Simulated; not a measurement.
Predict the output of the script below (unnamed code's Python interface).

The script, `c2h5fosi_deck.py`:
```python
'''Run C2H5FOSi from an input written out key by key.'''

import dft as az
import numpy as np
import pandas as pd

DECK = '''
crystal:
  periodic: [false, false, false]
  atoms:
    - { symbol: F, position_ang: [-1.7815, -1.1476, -1.1274] }
    - { symbol: C, position_ang: [-0.7377, -1.297, -0.3499] }
    - { symbol: Si, position_ang: [0.3584, 0.1245, -0.5172] }
    - { symbol: C, position_ang: [0.5459, 1.3989, 0.8331] }
    - { symbol: O, position_ang: [1.4402, 0.3365, 0.7362] }
    - { symbol: H, position_ang: [-0.2687, -2.2164, -0.6656] }
    - { symbol: H, position_ang: [-1.0702, -1.4296, 0.6774] }
    - { symbol: H, position_ang: [1.1036, 0.4486, -1.7979] }
    - { symbol: H, position_ang: [0.773, 2.4009, 0.5824] }
    - { symbol: H, position_ang: [-0.2799, 1.3299, 1.6319] }
basis:
  gaussian: { orbitals: def2-SVP }
hamiltonian:
  xc: b3lyp
output:
  forces: true
'''

session = az.Session.from_yaml(DECK)
rep = session.plan(threads=1).execute().report

print(f'E = {rep["free_energy_ev"]:.6f} eV = {rep["free_energy_ev"] / 27.211386246:.7f} Ha')
print('converged:', rep['converged'], ' doubts:', rep['published_state_doubts'] or 'none')
symbols = ['F', 'C', 'Si', 'C', 'O', 'H', 'H', 'H', 'H', 'H']
state = rep['mean_field']['state']
print(f'mean field: {state["energy"]["hartree"]:.7f} Ha, <S^2> = {abs(state["spin_squared"]):.4f}, stability: {state.get("stability", {}).get("kind")}')

forces = np.array(rep['forces_ev_ang'])
print('largest force', round(float(np.linalg.norm(forces, axis=1).max()), 4), 'eV/A, rms', round(float(np.sqrt((forces ** 2).mean())), 4))
charges = rep['charge_distribution']
table = pd.DataFrame({'atom': symbols, 'mulliken': charges['mulliken_charges_e'], 'lowdin': charges['lowdin_charges_e']})
print(table.round(3).to_string())
print('dipole (e A):', np.round(charges['dipole_moment_e_ang'], 4) + 0.0)
```

```console
$ python c2h5fosi_deck.py
E = -14787.919726 eV = -543.4460263 Ha
converged: True  doubts: none
mean field: -543.4460263 Ha, <S^2> = 0.0000, stability: minimum
largest force 4.1065 eV/A, rms 1.3946
  atom  mulliken  lowdin
0    F    -0.237   0.072
1    C     0.140  -0.073
2   Si     0.378   0.192
3    C     0.070  -0.061
4    O    -0.408  -0.009
5    H     0.026  -0.016
6    H     0.031  -0.007
7    H    -0.076  -0.069
8    H     0.038  -0.028
9    H     0.039  -0.002
dipole (e A): [-0.1554 -0.1068 -0.0651]
```

Notes:
- Total energies depend on the basis set; only differences at equal settings carry meaning.
- The geometry is a force-field or estimated start, not a minimum of this method, and the basis set is short of its limit.
- The Löwdin charges here are taken after orthogonalising the functions within each atom; they differ from plain Löwdin charges, and their signs can be unphysical.
- b3lyp holds the VWN-RPA fit, as in Gaussian; the form of ORCA and Turbomole is b3lyp5.
- Finished in 5.1 s on 1 thread of Arm Neoverse V1, with other jobs on the host, peak memory 0.28 GiB.
